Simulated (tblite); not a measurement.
# C4H6F8O3Ru (SMILES [OH2]->[Ru]12(<-[OH2])(<-[OH2])(<-[C](F)(F)=[C]->1(F)F)<-[C](F)(F)=[C]->2(F)F) at GFN1-xTB (ALPB hexadecane, solution state reference)

Aim: the vertical electron affinity of C4H6F8O3Ru at GFN1-xTB (ALPB hexadecane, solution state reference), from 2 runs. Input form: an ASE script.

Program for the calculation: tblite 0.8.0.

6 further runs of the same task are left out: 6 set aside as unsound or not needed.

### Step 1. The structure to begin with

The species is C4H6F8O3Ru (22 atoms), meant as a singlet with charge 0. As SMILES, `[OH2]->[Ru]12(<-[OH2])(<-[OH2])(<-[C](F)(F)=[C]->1(F)F)<-[C](F)(F)=[C]->2(F)F`. Geometry: a GFN2-xTB relaxation, a rough one for these elements and not checked as a minimum. This is one conformer, not always the lowest.

Some bond lengths: Ru1–O2 2.260 Å, Ru1–O5 2.215 Å, Ru1–O8 2.401 Å, Ru1–C11 2.003 Å, C11–F12 1.362 Å, C11–F13 1.342 Å, Ru1–C14 1.989 Å, C11–C14 1.436 Å, C14–F15 1.372 Å, C14–F16 1.368 Å, Ru1–C17 2.003 Å, C17–F18 1.342 Å, C17–F19 1.362 Å, Ru1–C20 1.989 Å, C17–C20 1.436 Å, C20–F21 1.368 Å. Some angles: O2–Ru1–O5 178.0°, O2–Ru1–O8 89.0°, O2–Ru1–C11 90.3°, O2–Ru1–C14 90.3°, O2–Ru1–C17 90.3°, O2–Ru1–C20 90.3°, O5–Ru1–O8 89.0°, O5–Ru1–C11 91.1°, O5–Ru1–C14 89.7°, O5–Ru1–C17 91.1°.

### Step 2. The energy at GFN1-xTB (ALPB hexadecane, solution state reference)

run.py

```python
"""GFN1-xTB single point with ASE"""
import json
import numpy as np
from ase import Atom, Atoms
from tblite.ase import TBLite
from ase.units import Debye

mol = Atoms([
    Atom("Ru", (-0.007920, 0.080350, -0.032230)),
    Atom("O", (0.198890, -1.951800, -0.998540)),
    Atom("H", (-0.523020, -2.542400, -0.734650)),
    Atom("H", (1.024970, -2.384980, -0.735290)),
    Atom("O", (-0.212350, 2.104720, 0.843930)),
    Atom("H", (-1.048450, 2.535600, 0.616220)),
    Atom("H", (0.514720, 2.696850, 0.604590)),
    Atom("O", (-0.087470, 1.066280, -2.219920)),
    Atom("H", (-0.822080, 0.639160, -2.674640)),
    Atom("H", (0.723310, 0.791710, -2.662790)),
    Atom("C", (1.521320, -0.336040, 1.192180)),
    Atom("F", (1.784850, -1.661230, 1.363620)),
    Atom("F", (1.618360, 0.301870, 2.368950)),
    Atom("C", (1.969930, 0.286690, -0.021380)),
    Atom("F", (2.729500, -0.465070, -0.882310)),
    Atom("F", (2.519860, 1.537070, 0.057320)),
    Atom("C", (-1.443160, -0.627870, 1.171550)),
    Atom("F", (-1.678420, -0.022360, 2.346170)),
    Atom("F", (-1.446650, -1.979110, 1.341260)),
    Atom("C", (-1.988160, -0.102050, -0.048540)),
    Atom("F", (-2.771590, 1.017690, 0.023020)),
    Atom("F", (-2.576440, -0.985070, -0.918530)),
])
start = mol.get_positions()

mol.calc = TBLite(
    method="GFN1-xTB",
    accuracy=0.3,
    mixer_damping=0.2,
    guess="sad",
    spin_polarization=1.0,
    solvation=("alpb", "hexadecane", "reference"),
    verbosity=0,
)
print(f"Potential energy: {mol.get_potential_energy():.6f} eV")
print(f"Dipole: {np.linalg.norm(mol.get_dipole_moment()) / Debye:.4f} D")
print("Charges:", np.round(mol.get_charges(), 4))
json.dump(dict(energy=mol.get_potential_energy(), forces=mol.get_forces().tolist(), dipole=mol.get_dipole_moment().tolist(), charges=mol.get_charges().tolist(),
               symbols=mol.get_chemical_symbols(), start=start.tolist(), final=mol.positions.tolist()), open("results.json", "w"))
```

Launch:

```
$ python run.py
```

Log:

```text
Potential energy: -1911.303297 eV
Dipole: 5.9627 D
Charges: [ 0.0975 -0.5911  0.3872  0.3872 -0.5804  0.3899  0.39   -0.6118  0.38
  0.3799  0.3776 -0.2551 -0.2327  0.3366 -0.2719 -0.2684  0.3774 -0.2329
 -0.255   0.3365 -0.2687 -0.2717]
```

Wall time 0.39 s (1 thread of Arm Neoverse N1, shared host).

### Step 3. The doublet anion at the same level

calc.py

```python
# GFN1-xTB single point with ASE
import json
import numpy as np
from ase import Atoms
from tblite.ase import TBLite
from ase.units import Debye

mol = Atoms(
    symbols=["Ru", "O", "H", "H", "O", "H", "H", "O", "H", "H", "C", "F", "F", "C", "F", "F", "C", "F", "F", "C", "F", "F"],
    positions=[
        [-0.007920, 0.080350, -0.032230],
        [0.198890, -1.951800, -0.998540],
        [-0.523020, -2.542400, -0.734650],
        [1.024970, -2.384980, -0.735290],
        [-0.212350, 2.104720, 0.843930],
        [-1.048450, 2.535600, 0.616220],
        [0.514720, 2.696850, 0.604590],
        [-0.087470, 1.066280, -2.219920],
        [-0.822080, 0.639160, -2.674640],
        [0.723310, 0.791710, -2.662790],
        [1.521320, -0.336040, 1.192180],
        [1.784850, -1.661230, 1.363620],
        [1.618360, 0.301870, 2.368950],
        [1.969930, 0.286690, -0.021380],
        [2.729500, -0.465070, -0.882310],
        [2.519860, 1.537070, 0.057320],
        [-1.443160, -0.627870, 1.171550],
        [-1.678420, -0.022360, 2.346170],
        [-1.446650, -1.979110, 1.341260],
        [-1.988160, -0.102050, -0.048540],
        [-2.771590, 1.017690, 0.023020],
        [-2.576440, -0.985070, -0.918530],
    ],
)
start = mol.get_positions()

mol.calc = TBLite(
    method="GFN1-xTB",
    charge=-1,
    multiplicity=2,
    accuracy=0.3,
    mixer_damping=0.2,
    guess="sad",
    spin_polarization=1.0,
    solvation=("alpb", "hexadecane", "reference"),
    verbosity=0,
)
print(f"E: {mol.get_potential_energy():.6f} eV")
print(f"Dipole: {np.linalg.norm(mol.get_dipole_moment()) / Debye:.4f} D")
for a, q in zip(mol, mol.get_charges()):
    print(f"{a.symbol}{a.index + 1} {q:+.4f}")
json.dump(dict(energy=mol.get_potential_energy(), forces=mol.get_forces().tolist(), dipole=mol.get_dipole_moment().tolist(), charges=mol.get_charges().tolist(),
               symbols=mol.get_chemical_symbols(), start=start.tolist(), final=mol.positions.tolist()), open("results.json", "w"))
```

Launch:

```
$ python calc.py
```

Log:

```text
E: -1918.602985 eV
Dipole: 7.3737 D
Ru1 -0.1382
O2 -0.6024
H3 +0.3550
H4 +0.3549
O5 -0.5856
H6 +0.3540
H7 +0.3540
O8 -0.6113
H9 +0.3553
H10 +0.3553
C11 +0.3341
F12 -0.3099
F13 -0.2916
C14 +0.3116
F15 -0.3216
F16 -0.3178
C17 +0.3339
F18 -0.2919
F19 -0.3098
C20 +0.3115
F21 -0.3181
F22 -0.3214
```

Wall time 0.38 s (1 thread of Arm Neoverse N1, shared host).

### Step 4. What came out

At GFN1-xTB (ALPB hexadecane, solution state reference):

| quantity | value |
| --- | --- |
| singlet C4H6F8O3Ru: total energy | -70.23910 Eh |
| singlet C4H6F8O3Ru: dipole moment | 5.96 D |
| singlet C4H6F8O3Ru: largest force on an atom | 0.957 eV/Å |
| doublet anion: total energy | -70.50736 Eh |
| doublet anion: largest force on an atom | 2.558 eV/Å |
| vertical electron affinity (to the doublet anion) | 7.300 eV |

**Reading.** At fixed nuclei the extra electron is bound by 7.30 eV (168 kcal/mol). The largest force (singlet C4H6F8O3Ru) is 0.96 eV/Å: the shape isn't a stationary point for this species at this level. A minimal valence basis can't be trusted even for the sign of an electron affinity. xTB total energies overstate such differences by several eV unless an empirical shift is taken off; none is applied here. Mulliken charges (singlet C4H6F8O3Ru) run from -0.61 on O8 to +0.39 on H7.
